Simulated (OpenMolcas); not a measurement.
**FNO-MP2/ANO-XS-VDZP (DKH2, RICD fitting, virtual fraction 0.2) run of C9H18 (SMILES C[C@H]1C[C@H](C)C[C@@H](C)C1)**

Aim: the energy change on altering one bond length of C9H18 at FNO-MP2/ANO-XS-VDZP (DKH2, RICD fitting, virtual fraction 0.2), from 2 runs. 

Program for the calculation: OpenMolcas 26.06.

## Step 1: The molecule

The species is C9H18 (27 atoms), meant as a singlet with charge 0. SMILES: `C[C@H]1C[C@H](C)C[C@@H](C)C1`. Geometry: relaxed at GFN2-xTB. This is one conformer, not always the lowest.

Some bond lengths: C1–C2 1.527 Å, C2–C3 1.529 Å, C3–C4 1.532 Å, C4–C5 1.528 Å, C4–C6 1.532 Å, C6–C7 1.529 Å, C7–C8 1.527 Å, C2–C9 1.528 Å, C7–C9 1.528 Å, C1–H10 1.088 Å, C1–H11 1.088 Å, C1–H12 1.088 Å, C2–H13 1.095 Å, C3–H14 1.093 Å, C3–H15 1.092 Å, C4–H16 1.098 Å. Some angles: C1–C2–C3 110.5°, C1–C2–C9 110.8°, C3–C2–C9 109.6°, C2–C3–C4 112.9°, C3–C4–C5 112.2°, C3–C4–C6 110.0°, C5–C4–C6 112.1°, C4–C6–C7 112.9°, C6–C7–C8 110.5°, C6–C7–C9 109.7°.

## Step 2: The energy at FNO-MP2/ANO-XS-VDZP (DKH2, RICD fitting, virtual fraction 0.2)

File geom.xyz:

```xyz
27

C      2.547560     0.977590     0.835140
C      1.232180     0.240500     0.596310
C      0.065120     1.018280     1.205430
C     -1.290010     0.346670     0.961520
C     -1.461630    -0.923540     1.793000
C     -1.482810     0.086150    -0.535730
C     -0.325860    -0.697780    -1.156180
C     -0.554240    -0.891480    -2.653450
C      0.989080     0.036730    -0.898750
H      2.521800     1.962020     0.371670
H      2.727780     1.105830     1.900250
H      3.380820     0.421740     0.410470
H      1.298330    -0.740530     1.077730
H      0.046270     2.016740     0.760570
H      0.224270     1.138600     2.279530
H     -2.071450     1.048140     1.280890
H     -0.720140    -1.673980     1.536070
H     -2.448790    -1.350200     1.627440
H     -1.362040    -0.695740     2.852200
H     -1.564520     1.046830    -1.051080
H     -2.419190    -0.454040    -0.693870
H     -0.272370    -1.686280    -0.688770
H     -0.606740     0.071300    -3.158100
H     -1.486150    -1.423140    -2.833090
H      0.258500    -1.464740    -3.094040
H      1.817610    -0.527660    -1.333250
H      0.956630     1.012000    -1.391910
```

File job.inp:

```
* C9H18 FNO-MP2
>>> EXPORT MOLCAS_PRINT=2

&GATEWAY
  Coord = geom.xyz
  Basis = ANO-XS-VDZP
  Group = NoSym
  RICD

&SEWARD
  Relativistic = R02E00

&SCF
  PrOrbitals = 0

&MBPT2
  FNOMP2 = 0.2
  DoMP2
  Frozen = 9
```

Started as:

```console
$ export MOLCAS_MEM=1860
$ pymolcas job.inp > job.log
```

Standard output:

```text
--- Start Module: gateway ---
[...]
--- Stop Module: gateway /rc=_RC_ALL_IS_WELL_ ---
[...]
      Basis functions          216
[...]
--- Start Module: scf ---
[...]
       Convergence after  10 Iterations
[...]
::    Total SCF energy                               -351.4559365342
[...]
      Total spin, S                                     0.0000000000
[...]
      Total electronic charge=   72.000000
      Total            charge=   -0.000000
[...]
      Dipole Moment (debye):
      Origin of the operator (angstrom)=   -0.0245    0.0168    0.0128
                   X= -5.9830E-02               Y= -6.6913E-02               Z=  8.9517E-02           Total=  1.2677E-01
      Quadrupole Moment (debye*angstrom):
[...]
--- Stop Module: scf /rc=_RC_ALL_IS_WELL_ ---
[...]
--- Start Module: mbpt2 ---
[...]
WARNING!
Default frozen orbitals as non valence orbitals is overwritten by user input.
Default values:   9
[...]
       Reference weight ( Cref**2 )         =        0.81050
::    Total MBPT2 energy                             -352.0825546996
[...]
--- Stop Module: mbpt2 /rc=_RC_ALL_IS_WELL_ ---
[...]
```

It took 49 s on 1 thread of AMD EPYC 7R43 (Zen 3), shared host; peak memory 0.22 GiB.

## Step 3: The distorted shape at the same level

File geom.xyz:

```xyz
27

C      2.542212     1.076423     0.788407
C      1.226832     0.339333     0.549577
C      0.059772     1.117113     1.158697
C     -1.295358     0.445503     0.914787
C     -1.466978    -0.824707     1.746267
C     -1.488158     0.184983    -0.582463
C     -0.331208    -0.598947    -1.202913
C     -0.559588    -0.792647    -2.700183
C      0.983732     0.135563    -0.945483
H      2.516452     2.060853     0.324937
H      2.722432     1.204663     1.853517
H      3.375472     0.520573     0.363737
H      1.292982    -0.641697     1.030997
H      0.040922     2.115573     0.713837
H      0.218922     1.237433     2.232797
H     -2.076798     1.146973     1.234157
H     -0.725488    -1.575147     1.489337
H     -2.454138    -1.251367     1.580707
H     -1.367388    -0.596907     2.805467
H     -1.569868     1.145663    -1.097813
H     -2.424538    -0.355207    -0.740603
H     -0.272370    -1.686280    -0.688770
H     -0.612088     0.170133    -3.204833
H     -1.491498    -1.324307    -2.879823
H      0.253152    -1.365907    -3.140773
H      1.812262    -0.428827    -1.379983
H      0.951282     1.110833    -1.438643
```

File job.inp:

```
* C9H18 FNO-MP2

&GATEWAY
 Coord = geom.xyz
 Basis = ANO-XS-VDZP
 Group = NoSym
 RICD

&SEWARD
 Relativistic = R02E00

&SCF
 PrOrbitals = 0

&MBPT2
 FNOMP2 = 0.2
 DoMP2
 Frozen = 9
```

Started as:

```console
$ export MOLCAS_MEM=1860
$ pymolcas job.inp > job.log
```

Standard output:

```text
--- Start Module: gateway ---
[...]
--- Stop Module: gateway /rc=_RC_ALL_IS_WELL_ ---
[...]
      Basis functions          216
[...]
--- Start Module: scf ---
[...]
       Convergence after  10 Iterations
[...]
::    Total SCF energy                               -351.4490811471
[...]
      Total spin, S                                     0.0000000000
[...]
      Total electronic charge=   72.000000
      Total            charge=   -0.000000
[...]
      Dipole Moment (debye):
      Origin of the operator (angstrom)=   -0.0298    0.1149   -0.0335
                   X= -6.1321E-02               Y=  4.9060E-02               Z=  3.1198E-02           Total=  8.4501E-02
      Quadrupole Moment (debye*angstrom):
[...]
--- Stop Module: scf /rc=_RC_ALL_IS_WELL_ ---
[...]
--- Start Module: mbpt2 ---
[...]
WARNING!
Default frozen orbitals as non valence orbitals is overwritten by user input.
Default values:   9
[...]
       Reference weight ( Cref**2 )         =        0.80922
::    Total MBPT2 energy                             -352.0784572358
[...]
--- Stop Module: mbpt2 /rc=_RC_ALL_IS_WELL_ ---
[...]
```

It took 48 s on 1 thread of AMD EPYC 7R43 (Zen 3), shared host; peak memory 0.22 GiB.

## Step 4: Summary of results

Level: FNO-MP2/ANO-XS-VDZP (DKH2, RICD fitting, virtual fraction 0.2), 9 core orbitals frozen.

| quantity | value |
| --- | --- |
| first shape: total energy | -352.08255 Eh |
| first shape: dipole moment (mean-field density) | 0.13 D |
| first shape: HOMO energy (Hartree–Fock orbitals) | -11.19 eV |
| first shape: LUMO energy (Hartree–Fock orbitals) | 5.51 eV |
| first shape: HOMO–LUMO gap (Hartree–Fock orbitals) | 16.70 eV |
| first shape: correlation energy (9 core orbitals frozen) | -626.6 mEh |
| distorted shape: total energy | -352.07846 Eh |
| distorted shape: dipole moment (mean-field density) | 0.08 D |
| distorted shape: HOMO energy (Hartree–Fock orbitals) | -11.20 eV |
| distorted shape: LUMO energy (Hartree–Fock orbitals) | 5.50 eV |
| distorted shape: HOMO–LUMO gap (Hartree–Fock orbitals) | 16.71 eV |
| distorted shape: correlation energy (9 core orbitals frozen) | -629.4 mEh |
| energy change with the C7–H22 bond stretched from 1.095 to 1.204 Å | 0.111 eV |

What this shows: With the C7–H22 bond stretched from 1.095 to 1.204 Å the energy rises by 0.11 eV (10.8 kJ/mol). The first shape isn't relaxed at this level, so the change isn't measured from a minimum. Mulliken charges (first shape) of the mean-field density run from -0.45 on C5 to +0.16 on H19; they depend strongly on the basis.
